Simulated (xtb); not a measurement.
**GFN0-xTB run of C3H9FSi (SMILES CCC[SiH2]F)**

What is the vertical singlet–triplet gap of C3H9FSi at GFN0-xTB? 

The calculation is run with xtb 6.7.1.

13 further runs of the same task are left out: 13 set aside as unsound or not needed.

## Step 1: Starting point

C3H9FSi has 14 atoms, charge 0, and is taken as a singlet. SMILES: `CCC[SiH2]F`. Geometry: relaxed at GFN2-xTB. This is one conformer, not always the lowest.

Bond lengths: C1–C2 1.524 Å, C2–C3 1.529 Å, C3–Si4 1.896 Å, Si4–F5 1.613 Å, C1–H6 1.088 Å, C1–H7 1.088 Å, C1–H8 1.088 Å, C2–H9 1.092 Å, C2–H10 1.093 Å, C3–H11 1.092 Å, C3–H12 1.093 Å, Si4–H13 1.456 Å, Si4–H14 1.456 Å. Some angles: C1–C2–C3 111.8°, C2–C3–Si4 113.4°, C3–Si4–F5 107.6°, C1–C2–H9 109.3°, C1–C2–H10 109.2°, C3–C2–H9 109.3°, C3–C2–H10 109.6°, C2–C1–H6 110.7°, C2–C1–H7 110.5°, C2–C1–H8 110.5°.

## Step 2: Energy and gradient at GFN0-xTB

The input, detailed.inp:

```
$chrg 0
$spin 0
$end
```

The input, struc.xyz:

```xyz
14

C     -1.487080     0.967880     1.067630
C     -0.349320     0.746920     0.077950
C      0.179200    -0.687340     0.131830
Si     1.600830    -1.010820    -1.079890
F      1.039440    -0.751760    -2.569690
H     -1.848840     1.992210     1.014010
H     -1.150610     0.774690     2.084560
H     -2.317630     0.299190     0.850260
H     -0.701510     0.964880    -0.932360
H      0.461460     1.444130     0.301800
H      0.502360    -0.906910     1.151280
H     -0.646760    -1.371460    -0.080020
H      2.692940    -0.058160    -0.935620
H      2.025530    -2.403460    -1.081750
```

The run is started by

```bash
$ xtb struc.xyz --grad --json -I detailed.inp --gfn0 > struc.out
```

Log:

```text
* xtb version 6.7.1
[...]
[WARNING] Please study the warnings concerning your input carefully
-1- prog_main_parseArguments: The use of '--gfn0' is discouraged, please use '--gfn 0' next time
########################################################################
[...]
          :  # basis functions                  44          :
[...]
          :  # electrons                        32          :
[...]
 Zeroth order Hamiltonian       ...        0 min,  0.001 sec (  9.978%)
[...]
         ::                     SUMMARY                     ::
         :::::::::::::::::::::::::::::::::::::::::::::::::::::
         :: total energy             -17.084509435931 Eh    ::
         :: gradient norm              0.018511536081 Eh/a0 ::
         :: HOMO-LUMO gap              5.696733074375 eV    ::
         ::.................................................::
         :: H0 energy                -17.207861113476 Eh    ::
         :: repulsion energy           0.213672612713 Eh    ::
         :: electrostat energy        -0.086868984155 Eh    ::
         :: -> Gsolv                   0.000000000000 Eh    ::
         ::    -> Gsasa                0.000000000000 Eh    ::
         ::    -> Gshift               0.000000000000 Eh    ::
         :: dispersion energy         -0.003451951013 Eh    ::
         :: short-range corr.         -0.000000000000 Eh    ::
         :: add. restraining           0.000000000000 Eh    ::
         :: total charge               0.000000000000 e     ::
         :::::::::::::::::::::::::::::::::::::::::::::::::::::
[...]
        16        2.0000           -0.4314934             -11.7415 (HOMO)
        17                         -0.2221424              -6.0448 (LUMO)
[...]
     #   Z          covCN         q      C6AA      α(0)
     1   6 C        3.752    -0.377    32.051     8.170
     2   6 C        3.813    -0.033    23.677     7.011
     3   6 C        3.701    -0.442    34.152     8.454
     4  14 Si       3.435     0.576   140.359    22.341
     5   9 F        0.705    -0.300    12.383     4.055
     6   1 H        0.925     0.116     1.648     2.008
     7   1 H        0.925     0.123     1.593     1.974
     8   1 H        0.925     0.125     1.577     1.964
     9   1 H        0.924     0.082     1.954     2.186
    10   1 H        0.924     0.067     2.117     2.275
    11   1 H        0.924     0.127     1.557     1.951
    12   1 H        0.924     0.141     1.455     1.886
    13   1 H        0.920    -0.101     5.607     3.703
    14   1 H        0.920    -0.103     5.673     3.725
[...]
          | TOTAL ENERGY              -17.084509435931 Eh   |
          | GRADIENT NORM               0.018511536081 Eh/α |
          | HOMO-LUMO GAP               5.696733074375 eV   |
           -------------------------------------------------
[...]
```

Standard error:

```text
normal termination of xtb
```

It took 0.096 s on 1 thread of AMD EPYC, shared host.

## Step 3: The triplet, same level

The input, in.coord:

```
$coord angs
    -1.4870800     0.9678800     1.0676300  C
    -0.3493200     0.7469200     0.0779500  C
     0.1792000    -0.6873400     0.1318300  C
     1.6008300    -1.0108200    -1.0798900  Si
     1.0394400    -0.7517600    -2.5696900  F
    -1.8488400     1.9922100     1.0140100  H
    -1.1506100     0.7746900     2.0845600  H
    -2.3176300     0.2991900     0.8502600  H
    -0.7015100     0.9648800    -0.9323600  H
     0.4614600     1.4441300     0.3018000  H
     0.5023600    -0.9069100     1.1512800  H
    -0.6467600    -1.3714600    -0.0800200  H
     2.6929400    -0.0581600    -0.9356200  H
     2.0255300    -2.4034600    -1.0817500  H
$end
```

The run is started by

```bash
$ xtb in.coord --grad --json -c 0 -u 2 --gfn 0 | tee in.out
```

Log:

```text
* xtb version 6.7.1
[...]
          :  # basis functions                  44          :
[...]
          :  # electrons                        32          :
[...]
 Zeroth order Hamiltonian       ...        0 min,  0.001 sec ( 11.153%)
[...]
         ::                     SUMMARY                     ::
         :::::::::::::::::::::::::::::::::::::::::::::::::::::
         :: total energy             -16.875166237768 Eh    ::
         :: gradient norm              0.143586094310 Eh/a0 ::
         :: HOMO-LUMO gap              0.360934640984 eV    ::
         ::.................................................::
         :: H0 energy                -16.998517915313 Eh    ::
         :: repulsion energy           0.213672612713 Eh    ::
         :: electrostat energy        -0.086868984155 Eh    ::
         :: -> Gsolv                   0.000000000000 Eh    ::
         ::    -> Gsasa                0.000000000000 Eh    ::
         ::    -> Gshift               0.000000000000 Eh    ::
         :: dispersion energy         -0.003451951013 Eh    ::
         :: short-range corr.         -0.000000000000 Eh    ::
         :: add. restraining           0.000000000000 Eh    ::
         :: total charge               0.000000000000 e     ::
         :::::::::::::::::::::::::::::::::::::::::::::::::::::
[...]
        17        0.9991           -0.2221424              -6.0448 (HOMO)
        18        0.0009           -0.2088782              -5.6839 (LUMO)
[...]
     #   Z          covCN         q      C6AA      α(0)
     1   6 C        3.752    -0.377    32.051     8.170
     2   6 C        3.813    -0.033    23.677     7.011
     3   6 C        3.701    -0.442    34.152     8.454
     4  14 Si       3.435     0.576   140.359    22.341
     5   9 F        0.705    -0.300    12.383     4.055
     6   1 H        0.925     0.116     1.648     2.008
     7   1 H        0.925     0.123     1.593     1.974
     8   1 H        0.925     0.125     1.577     1.964
     9   1 H        0.924     0.082     1.954     2.186
    10   1 H        0.924     0.067     2.117     2.275
    11   1 H        0.924     0.127     1.557     1.951
    12   1 H        0.924     0.141     1.455     1.886
    13   1 H        0.920    -0.101     5.607     3.703
    14   1 H        0.920    -0.103     5.673     3.725
[...]
          | TOTAL ENERGY              -16.875166237768 Eh   |
          | GRADIENT NORM               0.143586094310 Eh/α |
          | HOMO-LUMO GAP               0.360934640984 eV   |
           -------------------------------------------------
[...]
```

Standard error:

```text
normal termination of xtb
```

Wall time 0.078 s (1 thread of AMD EPYC, shared host).

## Step 4: What came out

At GFN0-xTB:

| quantity | value |
| --- | --- |
| singlet: total energy | -17.08451 Eh |
| singlet: dipole moment | 2.16 D |
| singlet: HOMO energy | -11.74 eV |
| singlet: LUMO energy | -6.04 eV |
| singlet: HOMO–LUMO gap | 5.70 eV |
| singlet: dispersion energy | -9.06 kJ/mol |
| singlet: largest force on an atom | 0.596 eV/Å |
| singlet: mean polarisability (D4 model) | 71.7 bohr³ |
| triplet: total energy | -16.87517 Eh |
| triplet: dipole moment | 5.29 D |
| triplet: HOMO energy (partly filled) | -6.04 eV |
| triplet: LUMO energy | -5.68 eV |
| triplet: dispersion energy | -9.06 kJ/mol |
| triplet: largest force on an atom | 5.413 eV/Å |
| triplet: mean polarisability (D4 model) | 71.7 bohr³ |
| vertical energy of the triplet above the singlet | 5.697 eV |

The method runs without spin polarisation, so open shells lack the exchange term that lowers high spin: such gaps come out too high and can have the wrong sign. The largest force (singlet) is 0.60 eV/Å: the shape isn't a stationary point for this species at this level. At this shape the triplet lies 5.70 eV (550 kJ/mol) above the singlet.
